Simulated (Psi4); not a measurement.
**C2H2FSi (SMILES C#C[SiH]F): U-wB97X-V/def2-SVPD**

What is the vertical doublet–quartet gap of C2H2FSi at U-wB97X-V/def2-SVPD? 

The results are computed with Psi4 1.11.

**1. The molecule**

C2H2FSi: 6 atoms, total charge 0, spin state doublet. SMILES: `C#C[SiH]F`. The shape is that of a PBE0-D4/def2-TZVP optimisation.

Bond lengths: C1–C2 1.209 Å, C2–Si3 1.806 Å, Si3–F4 1.599 Å, C1–H5 1.066 Å, Si3–H6 1.485 Å. Angles: C1–C2–Si3 173.2°, C2–Si3–F4 109.8°, C2–C1–H5 179.1°, C2–Si3–H6 111.2°, F4–Si3–H6 108.3°.

**2. A single-point energy at U-wB97X-V/def2-SVPD**

c2h2fsi.py

```python
import psi4

psi4.set_memory('2200 MB')
psi4.set_num_threads(1)
psi4.set_output_file('c2h2fsi.out', False)

geom = psi4.geometry("""
0 2
C      0.22317666    -1.28501376    -3.03433324
C      0.22752303    -0.40383447    -0.92615477
Si     0.63929435     0.88193518     2.20871189
F     -0.90328909    -0.77913408     4.20804213
H      0.18953953    -2.05828969    -4.89495758
H     -0.29687597     3.52320539     2.35138622
units au
symmetry c1
no_reorient
no_com
""")

options = {'basis': 'def2-SVPD', 'reference': 'uks', 'puream': True, 'e_convergence': 1e-09, 'd_convergence': 1e-08, 'scf_type': 'pk', 'dft_radial_points': 99, 'dft_spherical_points': 590, 'maxiter': 100}
psi4.set_options(options)

energy_value = psi4.energy("wb97x-v")
print(f'wb97x-v energy: {energy_value:.10f} Eh')
```

On the command line:

```bash
python c2h2fsi.py
```

c2h2fsi.out:

```text
[...]
  Running in c1 symmetry.
[...]
  Nuclear repulsion =  130.576000817599237
[...]
  Multiplicity = 2
[...]
  Nalpha       = 19
  Nbeta        = 18
[...]
    Number of basis functions: 103
[...]
   @UKS iter   1:  -466.20893498744442   -7.94400e-01   5.06539e-03 DIIS/ADIIS
[...]
   @UKS iter  17:  -466.36407981486815   -5.05906e-12   5.84918e-09 DIIS
[...]
   @S^2 Observed:                7.549643731E-01
[...]
    Orbital Energies [Eh]
    ---------------------
    Alpha Occupied:
       1A    -66.200901     2A    -24.776290     3A    -10.316309
       4A    -10.292812     5A     -5.453231     6A     -3.809409
       7A     -3.807927     8A     -3.804511     9A     -1.309927
      10A     -0.892469    11A     -0.718590    12A     -0.659997
      13A     -0.594236    14A     -0.578749    15A     -0.568032
      16A     -0.490158    17A     -0.429550    18A     -0.415876
      19A     -0.315512
    Alpha Virtual:
      20A      0.044078    21A      0.073630    22A      0.082620
      23A      0.110175    24A      0.117881    25A      0.136214
[...]
  @UKS Final Energy:  -466.36407981486815
   => Energetics <=
    Nuclear Repulsion Energy =            130.5760008175992368
    One-Electron Energy =                -902.4234769719873839
    Two-Electron Energy =                 336.4450753513672225
    DFT Exchange-Correlation Energy =     -31.1140976276905903
    Empirical Dispersion Energy =           0.0000000000000000
    VV10 Nonlocal Energy =                  0.1524186158432944
    Total Energy =                       -466.3640798148681483
  UHF NO Occupations:
  HONO-2 :   17  A 1.9997153
  HONO-1 :   18  A 1.9979572
[...]
 Multipole Moments:
 ------------------------------------------------------------------------------------
     Multipole            Electronic (a.u.)      Nuclear  (a.u.)        Total (a.u.)
 ------------------------------------------------------------------------------------
 L = 1.  Multiply by 2.5417464519 to convert [e a0] to [Debye]
 Dipole X            :         -3.1963048            3.4173808            0.2210759
 Dipole Y            :          3.4892207           -3.3332879            0.1559328
 Dipole Z            :        -43.1319760           42.4878462           -0.6441298
 Magnitude           :                                                    0.6986364
[...]
```

Standard output:

```text
wb97x-v energy: -466.3640798149 Eh
```

Wall time 90 s (1 thread of AMD EPYC 9R45 (Zen 5), shared host); peak memory 0.99 GiB.

**3. The quartet, same level**

c2h2fsi.json

```json
{
 "schema_name": "qcschema_input",
 "schema_version": 1,
 "molecule": {
  "schema_name": "qcschema_molecule",
  "schema_version": 2,
  "symbols": ["C", "C", "Si", "F", "H", "H"],
  "geometry": [0.22317666, -1.28501376, -3.03433324, 0.22752303, -0.40383447, -0.92615477, 0.63929435, 0.88193518, 2.20871189, -0.90328909, -0.77913408, 4.20804213, 0.18953953, -2.05828969, -4.89495758, -0.29687597, 3.52320539, 2.35138622],
  "molecular_charge": 0,
  "molecular_multiplicity": 4,
  "fix_symmetry": "c1",
  "fix_com": true,
  "fix_orientation": true
 },
 "driver": "energy",
 "model": {
  "method": "wb97x-v",
  "basis": "def2-SVPD"
 },
 "keywords": {
  "reference": "uks",
  "puream": true,
  "e_convergence": 1e-09,
  "d_convergence": 1e-08,
  "scf_type": "pk",
  "dft_radial_points": 99,
  "dft_spherical_points": 590,
  "maxiter": 100
 }
}
```

On the command line:

```bash
psi4 --qcschema c2h2fsi.json -n 1 --memory 2200MB
```

stdout:

```text
[...]
  Running in c1 symmetry.
[...]
  Nuclear repulsion =  130.576000817599237
[...]
  Multiplicity = 4
[...]
  Nalpha       = 20
  Nbeta        = 17
[...]
    Number of basis functions: 103
[...]
   @UKS iter   1:  -465.82076087524592   -4.06226e-01   6.38449e-03 DIIS/ADIIS
[...]
   @UKS iter  26:  -466.17192207786991   -8.92442e-12   6.94482e-09 DIIS
[...]
   @S^2 Observed:                3.758916372E+00
[...]
    Orbital Energies [Eh]
    ---------------------
    Alpha Occupied:
       1A    -66.190051     2A    -24.764590     3A    -10.335458
       4A    -10.332827     5A     -5.441041     6A     -3.797527
       7A     -3.795670     8A     -3.792510     9A     -1.299831
      10A     -0.956124    11A     -0.730783    12A     -0.671918
      13A     -0.598827    14A     -0.572686    15A     -0.561371
      16A     -0.509137    17A     -0.487352    18A     -0.463813
      19A     -0.313124    20A     -0.221654
    Alpha Virtual:
      21A      0.058303    22A      0.078645    23A      0.104116
      24A      0.113127    25A      0.118344    26A      0.164308
[...]
  @UKS Final Energy:  -466.17192207786991
   => Energetics <=
    Nuclear Repulsion Energy =            130.5760008175992368
    One-Electron Energy =                -902.1208054361968607
    Two-Electron Energy =                 336.3517124521203527
    DFT Exchange-Correlation Energy =     -31.1311659516274837
    Empirical Dispersion Energy =           0.0000000000000000
    VV10 Nonlocal Energy =                  0.1523360402348354
    Total Energy =                       -466.1719220778699082
  UHF NO Occupations:
  HONO-2 :   18  A 1.0000000
  HONO-1 :   19  A 1.0000000
[...]
 Multipole Moments:
 ------------------------------------------------------------------------------------
     Multipole            Electronic (a.u.)      Nuclear  (a.u.)        Total (a.u.)
 ------------------------------------------------------------------------------------
 L = 1.  Multiply by 2.5417464519 to convert [e a0] to [Debye]
 Dipole X            :         -3.2276987            3.4173808            0.1896821
 Dipole Y            :          3.3881626           -3.3332879            0.0548747
 Dipole Z            :        -43.3841898           42.4878462           -0.8963436
 Magnitude           :                                                    0.9178357
[...]
```

The result, in JSON:

```text
{
 "driver": "energy",
 "model": {
  "method": "wb97x-v",
  "basis": "def2-SVPD"
 },
 "success": true,
 "return_result": -466.1719220778699,
 "properties": {
  "calcinfo_nbasis": 103,
  "calcinfo_nmo": 103,
  "calcinfo_nalpha": 20,
  "calcinfo_nbeta": 17,
  "calcinfo_natom": 6,
  "nuclear_repulsion_energy": 130.57600081759924,
  "return_energy": -466.1719220778699,
  "scf_one_electron_energy": -902.1208054361969,
  "scf_two_electron_energy": 336.35171245212035,
  "scf_vv10_energy": 0.1523360402348354,
  "scf_xc_energy": -31.131165951627484,
  "scf_dipole_moment": [0.1896820682075102, 0.05487469621962848, -0.8963435726663391],
  "scf_total_energy": -466.1719220778699,
  "scf_iterations": 26
 }
}
```

Run time: 2.2 min. Hardware: 1 thread of AMD EPYC 9R45 (Zen 5), shared host; peak memory 0.99 GiB.

**4. Summary of results**

At U-wB97X-V/def2-SVPD:

| quantity | value |
| --- | --- |
| doublet: total energy | -466.36408 Eh |
| doublet: dipole moment | 1.78 D |
| doublet: HOMO energy (highest over α and β) | -8.59 eV |
| doublet: LUMO energy (lowest over α and β) | -0.98 eV |
| doublet: ⟨S²⟩ | 0.755 |
| quartet: total energy | -466.17192 Eh |
| quartet: dipole moment | 2.33 D |
| quartet: HOMO energy (highest over α and β) | -6.03 eV |
| quartet: LUMO energy (lowest over α and β) | -3.44 eV |
| quartet: ⟨S²⟩ | 3.759 |
| vertical energy of the quartet above the doublet | 5.229 eV |

What this shows: At this shape the quartet lies 5.23 eV (121 kcal/mol) above the doublet. With no_com the log's rotational constants are taken about the origin, not the centre of mass, so they aren't the molecule's.
